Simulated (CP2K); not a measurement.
# C2H5BBrP (SMILES C=CB(P)Br) at PM6, part 2 of 2

CP2K 2026.2.

## Step 3: The doublet cation

Contents of molecule.pdb:

```
HETATM    1 C    MOL A   1      -0.829   0.374   1.649  1.00  0.00           C
HETATM    2 C    MOL A   1      -0.166  -0.186   0.636  1.00  0.00           C
HETATM    3 B    MOL A   1       0.081   0.482  -0.736  1.00  0.00           B
HETATM    4 P    MOL A   1       1.069  -0.424  -2.139  1.00  0.00           P
HETATM    5 Br   MOL A   1      -0.577   2.203  -1.081  1.00  0.00          BR
HETATM    6 H    MOL A   1      -0.979  -0.130   2.591  1.00  0.00           H
HETATM    7 H    MOL A   1      -1.248   1.366   1.572  1.00  0.00           H
HETATM    8 H    MOL A   1       0.227  -1.187   0.791  1.00  0.00           H
HETATM    9 H    MOL A   1       0.361  -1.611  -2.001  1.00  0.00           H
HETATM   10 H    MOL A   1       2.059  -0.888  -1.281  1.00  0.00           H
END
```

Contents of molecule.inp:

```
&global
    project molecule
    run_type ENERGY_FORCE
    print_level MEDIUM
&end

&force_eval
    method QUICKSTEP
    &dft
        charge 1
        multiplicity 2
        uks T
        ! Quickstep
        &qs
            method PM6
            eps_default 1.0E-10
            &se
                &coulomb
                    cutoff [angstrom] 50
                    rc_range [angstrom] 0
                &end
                &exchange
                    cutoff [angstrom] 50
                    rc_range [angstrom] 0
                &end
            &end
        &end
        ! no periodic images
        &poisson
            periodic NONE
            poisson_solver ANALYTIC
        &end
        ! self-consistent field
        &scf
            scf_guess ATOMIC
            eps_scf 1.0E-06
            max_scf 100
            added_mos 2
            &diagonalization
                algorithm STANDARD
            &end
            &mixing
                method DIRECT_P_MIXING
                alpha 0.4
            &end
        &end
        ! extra output
        &print
            &moments
                periodic F
                reference COM
                max_moment 1
            &end
            &mo ON
                energies T
                occupation_numbers T
                ndigits 6
                &each
                    qs_scf 0
                &end
                add_last NUMERIC
            &end
            &hirshfeld OFF
            &end
        &end
    &end
    &subsys
        &cell
            abc [angstrom] 13.3 13.8 14.7
            periodic NONE
        &end
        &topology
            coord_file_name molecule.pdb
            coord_file_format PDB
            conn_file_format OFF
            &center_coordinates
            &end
        &end
    &end
    &print
        &forces ON
        &end
    &end
&end
```

Launch:

```sh
OMP_NUM_THREADS=1 cp2k.psmp -i molecule.inp > molecule.out 2>&1
```

Log:

```text
CP2K| version string:                                       CP2K version 2026.2
 CP2K| Input file name                                              molecule.inp

 GLOBAL| Basis set file name                                           BASIS_SET
 GLOBAL| Potential file name                                           POTENTIAL
 GLOBAL| Coordinate file name                                       molecule.pdb
 GLOBAL| Method name                                                        CP2K
 GLOBAL| Project name                                                   molecule
 GLOBAL| Run type                                                   ENERGY_FORCE
 GLOBAL| FFT library                                                       FFTW3
 GLOBAL| Diagonalization library                                       ScaLAPACK
 GLOBAL| Global print level                                               MEDIUM
 GLOBAL| Total number of message passing processes                             1
 GLOBAL| Number of threads for this process                                    1
 GLOBAL| CPU model name                                                  UNKNOWN

 CELL| Volume [angstrom^3]:                                          2698.038000
 CELL| Vector a [angstrom]:      13.300     0.000     0.000   |a| =    13.300000
 CELL| Vector b [angstrom]:       0.000    13.800     0.000   |b| =    13.800000
 CELL| Vector c [angstrom]:       0.000     0.000    14.700   |c| =    14.700000
 CELL| Angle (b,c), alpha [degree]:                                    90.000000
 CELL| Angle (a,c), beta  [degree]:                                    90.000000
 CELL| Angle (a,b), gamma [degree]:                                    90.000000
 CELL| Numerically orthorhombic:                                             YES
 CELL| Periodicity                                                          NONE

                                   2008 - 2015

 SEMIEMPIRICAL|                             Coulomb Integral cutoff/taper values
 SEMIEMPIRICAL| Cutoff [a.u.]                                             94.486
 SEMIEMPIRICAL| Taper  [a.u.]                                             94.486
 SEMIEMPIRICAL| Range  [a.u.]                                              0.000

 SEMIEMPIRICAL|                            Exchange Integral cutoff/taper values
 SEMIEMPIRICAL| Cutoff [a.u.]                                             94.486
 SEMIEMPIRICAL| Taper  [a.u.]                                             94.486
 SEMIEMPIRICAL| Range  [a.u.]                                              0.000

 ATOMIC KIND INFORMATION

  1. Atomic kind: C                                     Number of atoms:       2

     Orbital Basis Set                                             Carbon_STO-6G

       Number of orbital shell sets:                                           2
       Number of orbital shells:                                               2
       Number of primitive Cartesian functions:                               12
       Number of Cartesian basis functions:                                    4
       Number of spherical basis functions:                                    4
       Norm type:                                                              2

     AE Potential information for                                         Carbon
       Gaussian exponent of the core charge distribution:               3.373250
       Electronic configuration (s p d ...):                       2   2   0   0

  2. Atomic kind: B                                     Number of atoms:       1

     Orbital Basis Set                                              Boron_STO-6G

       Number of orbital shell sets:                                           2
       Number of orbital shells:                                               2
       Number of primitive Cartesian functions:                               12
       Number of Cartesian basis functions:                                    4
       Number of spherical basis functions:                                    4
       Norm type:                                                              2

     AE Potential information for                                          Boron
       Gaussian exponent of the core charge distribution:               2.974420
       Electronic configuration (s p d ...):                       2   1   0   0

  3. Atomic kind: P                                     Number of atoms:       1

     Orbital Basis Set                                         Phosphorus_STO-6G

       Number of orbital shell sets:                                           3
       Number of orbital shells:                                               3
       Number of primitive Cartesian functions:                               18
       Number of Cartesian basis functions:                                   10
       Number of spherical basis functions:                                    9
       Norm type:                                                              2

     AE Potential information for                                     Phosphorus
       Gaussian exponent of the core charge distribution:               1.779993
       Electronic configuration (s p d ...):                       2   3   0   0

  4. Atomic kind: BR                                    Number of atoms:       1

     Orbital Basis Set                                            Bromine_STO-6G

[... 100 lines left out ...]
  Step     Update method      Time    Convergence         Total energy    Change
[... 29 lines left out ...]
  *** SCF run converged in    30 steps ***

  Core-core repulsion energy [eV]:                           1661.05653725630464
  Core Hamiltonian energy [eV]:                             -1116.85832916364302
  Two-electron integral energy [eV]:                        -2545.09408606407851
  Electronic energy [eV]:                                   -2389.40537219568250

  Total energy [eV]:                                         -728.34883493937764

  Atomic reference energy [eV]:                               739.24232790531903
  Heat of formation [kcal/mol]:                               251.20993550086166

 MO| ALPHA EIGENVALUES AND OCCUPATION NUMBERS
 MO|
 MO|  Index      Eigenvalue [a.u.]        Eigenvalue [eV]             Occupation
 MO|      1              -1.168427             -31.794519               1.000000
 MO|      2              -1.131441             -30.788086               1.000000
 MO|      3              -1.057874             -28.786222               1.000000
[... 12 lines of this table left out ...]
 MO|     16              -0.197516              -5.374672               0.000000
 MO| Sum:                                                              14.000000
 MO| E(Fermi):           -0.543574 a.u.        -14.791398 eV
 MO| Band gap:            0.330464 a.u.          8.992381 eV

 MO| BETA EIGENVALUES AND OCCUPATION NUMBERS
 MO|
 MO|  Index      Eigenvalue [a.u.]        Eigenvalue [eV]             Occupation
 MO|      1              -1.167243             -31.762300               1.000000
 MO|      2              -1.129147             -30.725648               1.000000
 MO|      3              -1.046438             -28.475020               1.000000
[... 11 lines of this table left out ...]
 MO|     15              -0.213221              -5.802043               0.000000
 MO| Sum:                                                              13.000000
 MO| E(Fermi):           -0.541671 a.u.        -14.739613 eV
 MO| Band gap:            0.213569 a.u.          5.811505 eV

 POPULATION ANALYSIS

 # Atom  Element  Kind  Atomic population (alpha,beta)   Net charge  Spin moment
      1     C        1           2.021691     2.033919    -0.055610    -0.012228
      2     C        1           2.214003     2.124090    -0.338094     0.089913
      3     B        2           1.429315     1.391350     0.179335     0.037965
[... 6 lines of this table left out ...]
     10     H        5           0.456549     0.457611     0.085840    -0.001062
 # Total charge and spin        14.000000    13.000000     1.000000

 SE_DIPOLE| Dipole type                                             non-periodic
 SE_DIPOLE| Moment [a.u.]          -1.45486678       2.74132249       0.49214944
 SE_DIPOLE| Moment [Debye]         -3.69790215       6.96774610       1.25091897
 SE_DIPOLE| Derivative [a.u.]       0.00000000       0.00000000       0.00000000

 ENERGY| Total FORCE_EVAL ( QS ) energy [hartree]            -26.766328341803920

 FORCES| Atomic forces [hartree/bohr]
 FORCES|   Atom     x               y               z               |f|
 FORCES|      1  1.78439302E-03  8.32148524E-03 -1.36426539E-02   1.60795889E-02
 FORCES|      2  1.26206480E-02 -1.82644069E-02 -1.11192009E-02   2.48295377E-02
 FORCES|      3 -4.41532771E-02  6.10384823E-02  4.19856596E-02   8.62438625E-02
[... 7 lines of this table left out ...]
 FORCES| Sum    -4.85722573E-17  1.38777878E-17  1.17961196E-16
 FORCES| Total atomic force                                       1.28322644E-16

 MEMORY| Estimated peak process memory [MiB]                                 139

 -------------------------------------------------------------------------------
 ----                             MULTIGRID INFO                            ----
 -------------------------------------------------------------------------------
 total grid count     :          4422              cutoff [a.u.]            1.00

 -------------------------------------------------------------------------------
 -                                                                             -
 -                                T I M I N G                                  -
 -                                                                             -
 -------------------------------------------------------------------------------
 SUBROUTINE                       CALLS  ASD         SELF TIME        TOTAL TIME
                                MAXIMUM       AVERAGE  MAXIMUM  AVERAGE  MAXIMUM
 CP2K                                 1  1.0    0.004    0.004    0.154    0.154
 qs_forces                            1  2.0    0.000    0.000    0.141    0.141
 qs_energies                          1  3.0    0.000    0.000    0.134    0.134
 scf_env_do_scf                       1  4.0    0.000    0.000    0.131    0.131
 scf_env_do_scf_inner_loop           30  5.0    0.002    0.002    0.131    0.131
 qs_scf_new_mos                      30  6.0    0.000    0.000    0.090    0.090
 calculate_dm_sparse                 60  7.0    0.000    0.000    0.052    0.052
 cp_dbcsr_plus_fm_fm_t               60  8.0    0.001    0.001    0.051    0.051
 dbcsr_multiply_generic              60  9.0    0.002    0.002    0.038    0.038
 rebuild_ks_matrix                   31  6.9    0.000    0.000    0.038    0.038
 build_se_fock_matrix                31  7.9    0.001    0.001    0.037    0.037
 qs_ks_update_qs_env                 30  6.0    0.000    0.000    0.035    0.035
 build_fock_matrix_coulomb           31  8.9    0.010    0.010    0.023    0.023
 make_m2s                           120 10.0    0.001    0.001    0.019    0.019
 eigensolver_simple                  60  7.0    0.002    0.002    0.016    0.016
 -------------------------------------------------------------------------------

 -------------------------------------------------------------------------------
```

It took 0.54 s on 1 thread of Arm Neoverse N1, shared host; peak memory 0.14 GiB.

## Step 4: Results

This closing draws on all 2 parts.

Level: PM6.

| quantity | value |
| --- | --- |
| singlet C2H5BBrP: total energy | -27.10969 Eh |
| singlet C2H5BBrP: dipole moment | 3.38 D |
| singlet C2H5BBrP: HOMO energy | -9.72 eV |
| singlet C2H5BBrP: LUMO energy | -1.26 eV |
| singlet C2H5BBrP: HOMO–LUMO gap | 8.45 eV |
| singlet C2H5BBrP: heat of formation at this unrelaxed shape | 35.7 kcal/mol |
| singlet C2H5BBrP: largest force on an atom | 3.169 eV/Å |
| doublet cation: total energy | -26.76633 Eh |
| doublet cation: HOMO energy (highest over α and β) | -14.74 eV |
| doublet cation: LUMO energy (lowest over α and β) | -8.93 eV |
| doublet cation: heat of formation at this unrelaxed shape | 251.2 kcal/mol |
| doublet cation: largest force on an atom | 4.435 eV/Å |
| vertical ionisation energy (to the doublet cation) | 9.343 eV |

What this shows: The vertical ionisation energy comes to 9.34 eV (902 kJ/mol). The largest force (singlet C2H5BBrP) is 3.17 eV/Å: the shape isn't a stationary point for this species at this level.
